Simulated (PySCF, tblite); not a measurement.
# FeH₄NO₄−: changes of charge, part 2 of 2

tblite 0.8.0 and PySCF 2.14.0. Atoms count from 0. Earlier steps stand in the parts before.

## 10. Single point (FeH4NO4−): PBE0-D3(BJ)/ma-def2-SVP

Geometry: BP86-D3(BJ)/ma-def2-SVP, that of another charge or spin state.

What the job is given:

```
{"job": {"kind": "sp", "xc": "PBE0", "basis": "ma-def2-SVP", "d3": "d3bj", "grid": 2}, "charge": -1, "multiplicity": 1}
Fe     0.063717     0.131487     0.115863
N      0.589368     1.134746     1.122550
O      1.366919    -0.125024    -1.151274
H      2.074616    -0.653038    -0.718572
O     -0.776049     1.094231    -1.202611
H     -0.062729     1.525256    -1.724720
O     -1.628064    -0.318770     0.655119
H     -2.184833     0.484807     0.551168
O      0.551610    -1.535791     0.707730
H      0.051957    -1.705014     1.537096
```

Output:

```text
coarse grid: 43184 points
cycle   1  E = -1609.7528959122  dE =  9.669e+00  |g| = 5.515e+00  |ddm| = 7.517e+00
cycle   2  E = -1583.9518158913  dE =  2.580e+01  |g| = 1.086e+01  |ddm| = 1.713e+02
cycle   3  E = -1608.4533562308  dE = -2.450e+01  |g| = 6.452e+00  |ddm| = 1.602e+02
cycle   4  E = -1611.6797267782  dE = -3.226e+00  |g| = 6.283e+00  |ddm| = 9.874e+00
cycle   5  E = -1616.3236827091  dE = -4.644e+00  |g| = 4.481e+00  |ddm| = 4.986e+00
cycle   6  E = -1618.4051372868  dE = -2.081e+00  |g| = 3.994e+00  |ddm| = 2.495e+00
cycle   7  E = -1616.7562472389  dE =  1.649e+00  |g| = 4.956e+00  |ddm| = 1.713e+00
cycle   8  E = -1614.6313500251  dE =  2.125e+00  |g| = 5.248e+00  |ddm| = 2.417e+00
cycle   9  E = -1618.6208809142  dE = -3.990e+00  |g| = 3.827e+00  |ddm| = 2.576e+00
cycle  10  E = -1610.1563286125  dE =  8.465e+00  |g| = 5.368e+00  |ddm| = 2.028e+01
cycle  11  E = -1615.5699349370  dE = -5.414e+00  |g| = 5.400e+00  |ddm| = 2.068e+01
...
cycle  45  E = -1620.7457107394  dE = -7.855e-04  |g| = 3.591e-02  |ddm| = 9.017e-02
cycle  46  E = -1620.7459599053  dE = -2.492e-04  |g| = 6.612e-03  |ddm| = 3.513e-02
cycle  47  E = -1620.7459713741  dE = -1.147e-05  |g| = 1.340e-03  |ddm| = 9.837e-03
cycle  48  E = -1620.7459725474  dE = -1.173e-06  |g| = 9.181e-04  |ddm| = 3.270e-03
cycle  49  E = -1620.7459728713  dE = -3.239e-07  |g| = 8.480e-04  |ddm| = 2.121e-03
cycle  50  E = -1620.7459731167  dE = -2.454e-07  |g| = 4.303e-04  |ddm| = 1.379e-03
cycle  51  E = -1620.7459731911  dE = -7.442e-08  |g| = 2.862e-04  |ddm| = 8.311e-04
cycle  52  E = -1620.7459732176  dE = -2.651e-08  |g| = 2.448e-04  |ddm| = 6.711e-04
cycle  53  E = -1620.7459732286  dE = -1.096e-08  |g| = 6.684e-05  |ddm| = 1.858e-04
cycle  54  E = -1620.7459732307  dE = -2.168e-09  |g| = 3.417e-05  |ddm| = 1.353e-04
converged SCF energy = -1620.7459732307
```

Wall time 20 s (1 thread of Arm Neoverse V2, shared host); peak memory 0.58 GiB.

## 11. Single point (FeH4NO4 radical): PBE0-D3(BJ)/ma-def2-SVP

Geometry: BP86-D3(BJ)/ma-def2-SVP.

The job, as its differences from that of step 10:

```diff
@@ -1,2 +1,2 @@
-{"job": {"kind": "sp", "xc": "PBE0", "basis": "ma-def2-SVP", "d3": "d3bj", "grid": 2}, "charge": -1, "multiplicity": 1}
+{"job": {"kind": "sp", "xc": "PBE0", "basis": "ma-def2-SVP", "d3": "d3bj", "grid": 2}, "charge": 0, "multiplicity": 2}
 Fe     0.063717     0.131487     0.115863
```

Output:

```text
final grid: 90568 points
cycle   1  E = -1620.5942492769  dE =  7.678e-06  |g| = 5.268e-03  |ddm| = 4.199e-03
cycle   2  E = -1620.5939371787  dE =  3.121e-04  |g| = 3.318e-02  |ddm| = 2.620e-02
cycle   3  E = -1620.5942565145  dE = -3.193e-04  |g| = 1.531e-03  |ddm| = 2.307e-02
cycle   4  E = -1620.5942575527  dE = -1.038e-06  |g| = 1.574e-04  |ddm| = 1.398e-03
cycle   5  E = -1620.5942575767  dE = -2.398e-08  |g| = 1.727e-04  |ddm| = 3.240e-04
cycle   6  E = -1620.5942576193  dE = -4.263e-08  |g| = 8.360e-05  |ddm| = 6.292e-04
cycle   7  E = -1620.5942576300  dE = -1.068e-08  |g| = 2.837e-05  |ddm| = 4.050e-04
cycle   8  E = -1620.5942576313  dE = -1.318e-09  |g| = 1.284e-05  |ddm| = 1.250e-04
converged SCF energy = -1620.5942576313
```

It took 7.3 min on 1 thread of Arm Neoverse V2, shared host; peak memory 0.99 GiB.

## 12. Single point (FeH₄NO₄−): PBE0-D3(BJ)/ma-def2-SVP in dichloromethane

Geometry: BP86-D3(BJ)/ma-def2-SVP.

What the job is given:

```
{"job": {"kind": "sp", "xc": "PBE0", "basis": "ma-def2-SVP", "d3": "d3bj", "grid": 2, "solvent": "dichloromethane"}, "charge": -1, "multiplicity": 1}
Fe    -0.019257     0.380864     0.097934
N      0.645972     1.060187     1.277188
O      1.225102    -0.190668    -1.145018
H      1.348672    -1.105321    -0.801655
O     -0.404052     1.711847    -1.136339
H      0.338435     1.594111    -1.766560
O     -1.827464     0.209496     0.346323
H     -1.814087    -0.667451     0.796990
O      0.027621    -1.499560     0.714946
H      0.498006    -1.477616     1.569342
```

Output:

```text
final grid: 90568 points
cycle   1  E = -1620.8262552500  dE =  2.072e-03  |g| = 1.605e-01  |ddm| = 3.888e-01
cycle   2  E = -1620.6796840760  dE =  1.466e-01  |g| = 9.993e-01  |ddm| = 6.219e-01
cycle   3  E = -1620.8267107830  dE = -1.470e-01  |g| = 1.485e-01  |ddm| = 5.767e-01
cycle   4  E = -1620.8305004591  dE = -3.790e-03  |g| = 1.735e-02  |ddm| = 1.163e-01
cycle   5  E = -1620.8305479099  dE = -4.745e-05  |g| = 9.430e-03  |ddm| = 2.192e-02
cycle   6  E = -1620.8305619417  dE = -1.403e-05  |g| = 3.852e-03  |ddm| = 7.868e-03
cycle   7  E = -1620.8305643117  dE = -2.370e-06  |g| = 9.774e-04  |ddm| = 3.248e-03
cycle   8  E = -1620.8305644806  dE = -1.689e-07  |g| = 2.060e-04  |ddm| = 7.218e-04
cycle   9  E = -1620.8305644911  dE = -1.050e-08  |g| = 1.211e-04  |ddm| = 2.435e-04
cycle  10  E = -1620.8305644979  dE = -6.808e-09  |g| = 3.308e-05  |ddm| = 2.148e-04
converged SCF energy = -1620.8305644979
```

Wall time 5.8 s (1 thread of Arm Neoverse V2, shared host); peak memory 0.62 GiB.

## 13. Single point (FeH4NO4 radical): PBE0-D3(BJ)/ma-def2-SVP in dichloromethane

Geometry: BP86-D3(BJ)/ma-def2-SVP.

What the job is given:

```
{"job": {"kind": "sp", "xc": "PBE0", "basis": "ma-def2-SVP", "d3": "d3bj", "grid": 2, "solvent": "dichloromethane"}, "charge": 0, "multiplicity": 2}
Fe     0.063717     0.131487     0.115863
N      0.589368     1.134746     1.122550
O      1.366919    -0.125024    -1.151274
H      2.074616    -0.653038    -0.718572
O     -0.776049     1.094231    -1.202611
H     -0.062729     1.525256    -1.724720
O     -1.628064    -0.318770     0.655119
H     -2.184833     0.484807     0.551168
O      0.551610    -1.535791     0.707730
H      0.051957    -1.705014     1.537096
```

Output:

```text
final grid: 90568 points
cycle   1  E = -1620.6079753635  dE =  4.879e-04  |g| = 6.709e-02  |ddm| = 2.375e-01
cycle   2  E = -1620.5898809880  dE =  1.809e-02  |g| = 2.214e-01  |ddm| = 2.097e-01
cycle   3  E = -1620.6078327792  dE = -1.795e-02  |g| = 8.485e-02  |ddm| = 1.757e-01
cycle   4  E = -1620.6099664515  dE = -2.134e-03  |g| = 4.771e-03  |ddm| = 6.862e-02
cycle   5  E = -1620.6099761954  dE = -9.744e-06  |g| = 8.929e-04  |ddm| = 5.812e-03
cycle   6  E = -1620.6099775557  dE = -1.360e-06  |g| = 7.644e-04  |ddm| = 2.459e-03
cycle   7  E = -1620.6099782523  dE = -6.966e-07  |g| = 5.088e-04  |ddm| = 1.678e-03
cycle   8  E = -1620.6099786164  dE = -3.641e-07  |g| = 3.475e-04  |ddm| = 1.252e-03
cycle   9  E = -1620.6099788831  dE = -2.667e-07  |g| = 1.124e-04  |ddm| = 1.481e-03
cycle  10  E = -1620.6099789276  dE = -4.452e-08  |g| = 6.300e-05  |ddm| = 5.982e-04
cycle  11  E = -1620.6099789365  dE = -8.884e-09  |g| = 8.708e-05  |ddm| = 2.312e-04
converged SCF energy = -1620.6099789365
```

Run time: 11 s. Hardware: 1 thread of Arm Neoverse V2, shared host; peak memory 0.61 GiB.

## 14. Changes of charge: PBE0-D3(BJ)/ma-def2-SVP

This step combines the energies above: geometries from BP86-D3(BJ)/ma-def2-SVP, zero-point and thermal terms from GFN2-xTB.

What the job is given:

```
{"job": {"kind": "rx", "dirs": [1], "deep": 3, "geom": {"xc": "BP86", "basis": "ma-def2-SVP", "d3": "d3bj", "grid": 1}, "level": {"xc": "PBE0", "basis": "ma-def2-SVP", "d3": "d3bj", "solvents": ["dichloromethane"]}}, "charge": -1, "multiplicity": 1}
Fe    -0.019257     0.380864     0.097934
N      0.645972     1.060187     1.277188
O      1.225102    -0.190668    -1.145018
H      1.348672    -1.105321    -0.801655
O     -0.404052     1.711847    -1.136339
H      0.338435     1.594111    -1.766560
O     -1.827464     0.209496     0.346323
H     -1.814087    -0.667451     0.796990
O      0.027621    -1.499560     0.714946
H      0.498006    -1.477616     1.569342
```

Output (the driver's rows laid out field by field):

```text
ionisation and electron attachment, PBE0-D3(BJ)/ma-def2-SVP // BP86-D3(BJ)/ma-def2-SVP

row 1
  change                  oxidation
  charge                  0
  multiplicity            2
  vertical_ev             4.4208
  vertical_s2             1.58
  formula                 FeH4NO4
  kept                    yes
  pieces                  1
  point_group             C1
  adiabatic_electronic_ev 4.0359
  adiabatic_ev            4.039
  free_energy_ev          4.0264
  s2                      1.619
  bonds_moved             0 8 1.98 1.835; 0 4 1.856 1.836; 0 2 1.849 1.836; 8 9 0.976 0.983
  spin_on                 0 Fe 2.045; 1 N -1.309
  charge_moved            1 N 0.205; 0 Fe 0.177; 8 O 0.156; 2 O 0.122
  vertical_back_ev        4.1284
  relaxation_parent_ev    -0.0925
  relaxation_ion_ev       0.3849
  reorganisation_ev       0.2924
  faults                  relaxed_structure_higher_than_vertical
  solution                solvent dichloromethane, absolute_potential_v 5.9929, solvation_parent_kj -231.02, solvation_ion_kj -41.28
```

Run time: 23 min. Hardware: 1 thread of Arm Neoverse V2, shared host; peak memory 0.61 GiB.

Energy taken up on oxidation, or given off on reduction (eV; adiabatic with zero-point energy):

```
                    change  product  vertical  adiabatic  free energy  reorganisation  ⟨S²⟩
oxidation (multiplicity 2)  FeH4NO4      4.42       4.04         4.03            0.29  1.62
```

On oxidation to multiplicity 2 charge changes most on N1 (+0.20 e), Fe0 (+0.18 e), O8 (+0.16 e); the spin sits on Fe0 (2.04), N1 (-1.31); the bond Fe0–O8 goes from 1.980 to 1.835 Å; the absolute potential is 5.99 V in dichloromethane.

The driver flags rows whose values are rough: a relaxed structure above the vertical one (oxidation).

## 15. Outcome

This closing draws on all 2 parts.

| quantity | value |
| --- | --- |
| strongest single infrared mode (GFN2-xTB) | 538 cm⁻¹, 402 km/mol |
| zero-point energy (GFN2-xTB) | 34.4 kcal/mol |
| point group | C1 |
| rotational constants (main isotopes) | 3.29, 2.87, 2.26 GHz |
| energy to remove an electron (PBE0-D3(BJ)/ma-def2-SVP) | vertical 4.42 eV, adiabatic 4.04 eV |

All 24 modes are real, so the xTB geometry is a minimum. The strongest single mode, at 538 cm⁻¹, moves mainly H7 and H5. GFN2-xTB is a fitted tight-binding method: band positions and strengths are rough. Its intensities can rank the bands wrongly. The optimisation took 21 steps and gained 0.292 eV; among the close pairs (by a distance rule), Fe0–O8 changed most, from 1.872 to 1.980 Å (BP86/ma-def2-SVP). In steps 6, 11, 13 the state is spin-contaminated. At PBE0-D3(BJ)/ma-def2-SVP, relaxation with the zero-point term after oxidation moves the energy taken up from 4.42 eV (vertical) to 4.04 eV (adiabatic, with zero-point energy). The driver flags rows whose values are rough: a relaxed structure above the vertical one (oxidation).
